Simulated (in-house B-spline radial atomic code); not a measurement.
# Ac⁷⁷⁺: RPA and G0W0 on different mean-field starts

Aim: see how far the highest quasi-particle level and the RPA correlation energy of Ac⁷⁷⁺ depend on the orbitals that they are built on.

Program: an in-house B-spline radial atomic code, version 1. Level of theory: RPA, second order, AC-SOSEX and G0W0 (contour deformation) on a scalar-relativistic mean field, all electrons; no spin-orbit coupling, Breit or QED terms, no two-electron picture change. These are calculated values, not measurements, unless marked.

**1. The system**

* element: actinium (Z = 89)
* charge: +77
* electrons: 12
* configuration: [Ne] 3s2
* next ion, run as well: [Ne] 3s1
* Hamiltonian: scalar-relativistic (spin-free one-electron X2C), finite nucleus
* starts: Hartree-Fock, PBE, SCAN, CAM-B3LYP, B3LYP

The outer shells:

Ac77+
```
[Ne] core
3s [↑↓]
```

**2. Run with the Hartree-Fock start**

The run's settings:

```ini
Z = 89
electrons = 12.0
configuration = [Ne] 3s2
hamiltonian = x2c
method = hf
lmax = 9
rms_radius = 5.669742287528599
spin_polarised = False
box_radius = 1.52
intervals = 58
```

Launch:

```
$ python run_gw.py task.json out
```

The settings of every run stand in task.json; they run in order.

Main fields of the result record, rounded:

```text
{
  "status": "converged",
  "energies [hartree]": {
    "mean_field": -17589.72549,
    "exx_total": -17589.72549,
    "exchange": -193.6212664,
    "rpa": -1.0976871,
    "rpa_summed": -1.0922527,
    "direct_second_order": -1.1227642,
    "second_order_exchange": 0.41691862,
    "sosex": 0.4083967
  },
  "rpa_by_multipole [hartree]": [-0.275158, -0.526084, -0.158899, -0.0762659, -0.0281889, -0.0131172, -0.00698284, -0.00407654, -0.00253461, -0.000823806, -0.000121426],
  "polarisability [bohr^3: independent particles, RPA]": [0.000768613, 0.000669124],
  "gap [hartree]": 36.80559,
  "levels [hartree]": [
    {"name": "3s", "occ": 1, "e": -405.8795, "sx": -8.878091, "vxc": -8.878091, "sc": -0.191324, "z": 0.9980046, "qp": -406.0712, "tail": -0.0004172823},
    {"name": "2p", "occ": 1, "e": -883.5655, "sx": -24.78174, "vxc": -24.78174, "sc": 0.1440052, "z": 0.9991579, "qp": -883.4226, "tail": -0.001170699},
    {"name": "2s", "occ": 1, "e": -995.9317, "sx": -29.03164, "vxc": -29.03164, "sc": 0.1356423, "z": 0.9959672, "qp": -995.7971, "tail": -0.001032455},
    {"name": "1s", "occ": 1, "e": -4223.228, "sx": -81.36631, "vxc": -81.36631, "sc": 1.319387, "z": 0.9973039, "qp": -4221.909, "tail": -0.0005227212},
    {"name": "3p", "occ": 0, "e": -369.0739, "sx": -3.294287, "vxc": -3.294287, "sc": -0.1184167, "z": 0.9977909, "qp": -369.1928, "tail": -0.0004933764}
  ],
  "ion_energies [hartree]": {
    "mean_field": -17183.8568,
    "exx_total": -17183.8568,
    "exchange": -188.0100444,
    "rpa": -0.92960289,
    "rpa_summed": -0.92452716,
    "direct_second_order": -0.94234055,
    "second_order_exchange": 0.36365914,
    "sosex": 0.35945201
  }
}
```

Run time: 1.7 s. Hardware: 1 thread, shared host.

In the record, exx_total is the Hartree-Fock functional on the start's orbitals, rpa_summed the RPA energy up to lmax and rpa the same with the tail beyond it, gap the smallest same-spin excitation energy of the start. For a level, e is the start's value, sx and sc the exchange and correlation self-energies, vxc the start's own term, z the quasi-particle weight, and qp = e + sx − vxc + sc + tail. Deeper levels of weight under 0.85 meet poles of the self-energy and are not shown.

The 3s level moves from -11044.54 to -11049.76 eV (weight 1.00).

The largest part of the RPA energy comes from multipole 1 (48 % of the sum).

**3. Run with the PBE start**

Settings: those of step 2 with these lines changed.

```diff
@@ -4,3 +4,3 @@
 hamiltonian = x2c
-method = hf
+method = pbe,pbe
 lmax = 9
```

Main fields:

```text
{
  "status": "converged",
  "energies [hartree]": {
    "mean_field": -17592.74053,
    "exx_total": -17589.70511,
    "exchange": -193.6085221,
    "rpa": -1.132021,
    "rpa_summed": -1.1265785,
    "direct_second_order": -1.1613882,
    "second_order_exchange": 0.43367728,
    "sosex": 0.42329278
  },
  "rpa_by_multipole [hartree]": [-0.279842, -0.551113, -0.162541, -0.0769922, -0.0283504, -0.0131679, -0.00700232, -0.00408515, -0.00253882, -0.000825131, -0.000121515],
  "polarisability [bohr^3: independent particles, RPA]": [0.000881739, 0.000752507],
  "gap [hartree]": 31.7415,
  "levels [hartree]": [
    {"name": "3s", "occ": 1, "e": -403.6721, "sx": -8.923863, "vxc": -6.715004, "sc": -0.2066464, "z": 0.9975806, "qp": -406.088, "tail": -0.0004195034},
    {"name": "2p", "occ": 1, "e": -875.5841, "sx": -24.77723, "vxc": -16.79537, "sc": 0.1565347, "z": 0.9990042, "qp": -883.4106, "tail": -0.001173204},
    {"name": "2s", "occ": 1, "e": -985.142, "sx": -28.99565, "vxc": -18.21468, "sc": 0.1784634, "z": 0.9968456, "qp": -995.7455, "tail": -0.001036473},
    {"name": "1s", "occ": 1, "e": -4193.076, "sx": -81.35734, "vxc": -51.22806, "sc": 1.43926, "z": 0.9965933, "qp": -4221.766, "tail": -0.0005222323},
    {"name": "3p", "occ": 0, "e": -371.9306, "sx": -3.330918, "vxc": -6.1992, "sc": -0.130327, "z": 0.9971788, "qp": -369.1931, "tail": -0.0004978878}
  ],
  "ion_energies [hartree]": {
    "mean_field": -17186.41185,
    "exx_total": -17183.83756,
    "exchange": -187.9933851,
    "rpa": -0.94694792,
    "rpa_summed": -0.94186571,
    "direct_second_order": -0.96066919,
    "second_order_exchange": 0.3738826,
    "sosex": 0.36908389
  }
}
```

Run time: 1.7 s. Hardware: 1 thread, shared host.

G0W0 moves 3s down by 65.7 eV, to -11050.22 eV.

**4. Run with the SCAN start**

Settings: those of step 3 with these lines changed.

```diff
@@ -4,3 +4,3 @@
 hamiltonian = x2c
-method = pbe,pbe
+method = scan,scan
 lmax = 9
```

Main fields:

```text
{
  "status": "converged",
  "energies [hartree]": {
    "mean_field": -17592.63808,
    "exx_total": -17589.71402,
    "exchange": -193.6201188,
    "rpa": -1.127821,
    "rpa_summed": -1.1223985,
    "direct_second_order": -1.1568184,
    "second_order_exchange": 0.43184646,
    "sosex": 0.42161107
  },
  "rpa_by_multipole [hartree]": [-0.278917, -0.548891, -0.161899, -0.0767756, -0.028266, -0.0131268, -0.00697945, -0.00407119, -0.00252974, -0.000821979, -0.000121093],
  "polarisability [bohr^3: independent particles, RPA]": [0.000874661, 0.000747428],
  "gap [hartree]": 32.04186,
  "levels [hartree]": [
    {"name": "3s", "occ": 1, "e": -403.7283, "sx": -8.909065, "vxc": -6.757128, "sc": -0.2053185, "z": 0.9976172, "qp": -406.086, "tail": -0.0004168053},
    {"name": "2p", "occ": 1, "e": -876.6312, "sx": -24.78278, "vxc": -17.85035, "sc": 0.1540855, "z": 0.9990729, "qp": -883.4108, "tail": -0.001169207},
    {"name": "2s", "occ": 1, "e": -986.737, "sx": -29.01045, "vxc": -19.82362, "sc": 0.1610353, "z": 0.9936435, "qp": -995.7639, "tail": -0.001027744},
    {"name": "1s", "occ": 1, "e": -4196.939, "sx": -81.35225, "vxc": -55.09388, "sc": 1.412475, "z": 0.9968146, "qp": -4221.786, "tail": -0.0005224649},
    {"name": "3p", "occ": 0, "e": -371.6865, "sx": -3.324902, "vxc": -5.945699, "sc": -0.1283948, "z": 0.9972475, "qp": -369.1946, "tail": -0.0004948661}
  ],
  "ion_energies [hartree]": {
    "mean_field": -17186.74358,
    "exx_total": -17183.84613,
    "exchange": -188.0101121,
    "rpa": -0.94410675,
    "rpa_summed": -0.93904263,
    "direct_second_order": -0.95771,
    "second_order_exchange": 0.37255269,
    "sosex": 0.36780909
  }
}
```

Wall time 1.5 s (1 thread, shared host).

G0W0 moves 3s down by 64.2 eV, to -11050.16 eV.

**5. Run with the CAM-B3LYP start**

Settings: those of step 4 with these lines changed.

```diff
@@ -4,3 +4,3 @@
 hamiltonian = x2c
-method = scan,scan
+method = camb3lyp
 lmax = 9
```

Main fields:

```text
{
  "status": "converged",
  "energies [hartree]": {
    "mean_field": -17593.31786,
    "exx_total": -17589.71142,
    "exchange": -193.617499,
    "rpa": -1.1241769,
    "rpa_summed": -1.1187359,
    "direct_second_order": -1.1524624,
    "second_order_exchange": 0.42972338,
    "sosex": 0.41981609
  },
  "rpa_by_multipole [hartree]": [-0.278939, -0.545177, -0.161735, -0.0768431, -0.0283176, -0.0131577, -0.00699842, -0.00408344, -0.00253799, -0.000824879, -0.000121494],
  "polarisability [bohr^3: independent particles, RPA]": [0.000853152, 0.000731694],
  "gap [hartree]": 32.87211,
  "levels [hartree]": [
    {"name": "3s", "occ": 1, "e": -404.2372, "sx": -8.916452, "vxc": -7.274161, "sc": -0.2031921, "z": 0.9976817, "qp": -406.0831, "tail": -0.0004191077},
    {"name": "2p", "occ": 1, "e": -877.2602, "sx": -24.77904, "vxc": -18.47668, "sc": 0.1537677, "z": 0.9990438, "qp": -883.41, "tail": -0.001172641},
    {"name": "2s", "occ": 1, "e": -987.3355, "sx": -29.00269, "vxc": -20.41618, "sc": 0.1698286, "z": 0.9967356, "qp": -995.7533, "tail": -0.001035576},
    {"name": "1s", "occ": 1, "e": -4199.198, "sx": -81.36123, "vxc": -57.35928, "sc": 1.412931, "z": 0.9967714, "qp": -4221.788, "tail": -0.0005232519},
    {"name": "3p", "occ": 0, "e": -371.3651, "sx": -3.324698, "vxc": -5.625205, "sc": -0.1276622, "z": 0.9973322, "qp": -369.1928, "tail": -0.0004970796}
  ],
  "ion_energies [hartree]": {
    "mean_field": -17187.09079,
    "exx_total": -17183.84378,
    "exchange": -188.0039735,
    "rpa": -0.94321624,
    "rpa_summed": -0.93813527,
    "direct_second_order": -0.95670523,
    "second_order_exchange": 0.37153639,
    "sosex": 0.36688625
  }
}
```

It took 1.8 s on 1 thread, shared host.

Highest level 3s: -10999.86 eV in the start, -11050.08 eV after G0W0, weight 1.00.

**6. Run with the B3LYP start**

Settings: those of step 5 with these lines changed.

```diff
@@ -4,3 +4,3 @@
 hamiltonian = x2c
-method = camb3lyp
+method = b3lyp
 lmax = 9
```

Main fields:

```text
{
  "status": "converged",
  "energies [hartree]": {
    "mean_field": -17592.14048,
    "exx_total": -17589.71242,
    "exchange": -193.6070638,
    "rpa": -1.1247455,
    "rpa_summed": -1.1193047,
    "direct_second_order": -1.1531386,
    "second_order_exchange": 0.43005744,
    "sosex": 0.4201004
  },
  "rpa_by_multipole [hartree]": [-0.278918, -0.545718, -0.161784, -0.0768444, -0.0283175, -0.0131576, -0.00699835, -0.0040834, -0.00253797, -0.000824879, -0.000121492],
  "polarisability [bohr^3: independent particles, RPA]": [0.000856547, 0.000734206],
  "gap [hartree]": 32.74088,
  "levels [hartree]": [
    {"name": "3s", "occ": 1, "e": -404.1636, "sx": -8.915656, "vxc": -7.199097, "sc": -0.2035414, "z": 0.9976712, "qp": -406.0842, "tail": -0.0004191062},
    {"name": "2p", "occ": 1, "e": -877.2301, "sx": -24.77846, "vxc": -18.4432, "sc": 0.1538674, "z": 0.9990402, "qp": -883.4127, "tail": -0.001172661},
    {"name": "2s", "occ": 1, "e": -987.2959, "sx": -29.001, "vxc": -20.37234, "sc": 0.1703528, "z": 0.9967512, "qp": -995.7552, "tail": -0.001035567},
    {"name": "1s", "occ": 1, "e": -4199.1, "sx": -81.35502, "vxc": -57.24524, "sc": 1.413298, "z": 0.996768, "qp": -4221.797, "tail": -0.000523335},
    {"name": "3p", "occ": 0, "e": -371.4228, "sx": -3.324341, "vxc": -5.681522, "sc": -0.1278636, "z": 0.9973173, "qp": -369.1939, "tail": -0.000497071}
  ],
  "ion_energies [hartree]": {
    "mean_field": -17185.92653,
    "exx_total": -17183.84474,
    "exchange": -187.9938293,
    "rpa": -0.9433489,
    "rpa_summed": -0.93826798,
    "direct_second_order": -0.95685464,
    "second_order_exchange": 0.37169621,
    "sosex": 0.36703199
  }
}
```

Wall time 1.7 s (1 thread, shared host).

The 3s level moves from -10997.85 to -11050.11 eV (weight 1.00).

**7. The members side by side**

```
       start  level  mean field (eV)  G0W0 (eV)  weight  RPA (hartree)  RPA+SOSEX (hartree)  α, direct RPA (bohr³)   time  miss (eV)
Hartree-Fock     3s        -11044.54  -11049.76   0.998       -1.09769             -0.68929              0.0006691  1.7 s      +19.8
         PBE     3s        -10984.48  -11050.22   0.998       -1.13202             -0.70873              0.0007525  1.7 s      +20.2
        SCAN     3s        -10986.01  -11050.16   0.998       -1.12782             -0.70621              0.0007474  1.5 s      +20.2
   CAM-B3LYP     3s        -10999.86  -11050.08   0.998       -1.12418             -0.70436              0.0007317  1.8 s      +20.1
       B3LYP     3s        -10997.85  -11050.11   0.998       -1.12475             -0.70465              0.0007342  1.7 s      +20.1
```

The miss is the G0W0 removal energy (the level with its sign changed) less the tabulated theoretical ionisation energy, 11030 ± 120 eV. Times are single runs on a shared host.

Removal energy from total energies of the two species (eV):

```
       start  mean field  HF functional      RPA  RPA+SOSEX  second order
Hartree-Fock     11044.2        11044.2  11048.8    11047.5       11047.7
         PBE     11056.8        11044.2  11049.3    11047.8       11048.1
        SCAN     11045.0        11044.2  11049.2    11047.8       11048.0
   CAM-B3LYP     11054.0        11044.2  11049.1    11047.7       11048.0
       B3LYP     11053.6        11044.2  11049.2    11047.7       11048.0
```

**8. Results**

| quantity | value |
| --- | --- |
| highest level, mean field (range over the runs) | -11044.54 to -10984.48 eV |
| highest level, G0W0 (range over the runs) | -11050.22 to -11049.76 eV |
| RPA correlation energy | -1.132 to -1.098 hartree |
| RPA+SOSEX | -0.7087 to -0.6893 hartree |
| tabulated theoretical ionisation energy (3s shell) | 11030 ± 120 eV (NIST Atomic Spectra Database, ionization energies) |
| G0W0 removal energy less that value | +19.8 to +20.2 eV |

**Reading.** The starts spread the highest level over 60.1 eV; after G0W0 0.46 eV remain, 0.76 % of that. Starts without exact exchange bind the level too weakly, through self-interaction, and G0W0 pulls it down by 64 to 66 eV. The RPA energy is largest in size on PBE and smallest on Hartree-Fock, 3.0 % apart; over the runs it loosely follows the gap of the start, as smaller excitation energies give more correlation. All G0W0 removal energies agree with the tabulated theoretical ionisation energy, 11030 ± 120 eV, within its uncertainty. Read as a removal energy, the bare PBE level is off by -45.5 eV (-0.41 %) and the nearest bare level, Hartree-Fock's, by +14.5 eV. As differences of total energies the mean miss over the starts is 21 eV for mean field, 19 eV for RPA, 18 eV for RPA+SOSEX. The reference's uncertainty exceeds the spread between them.
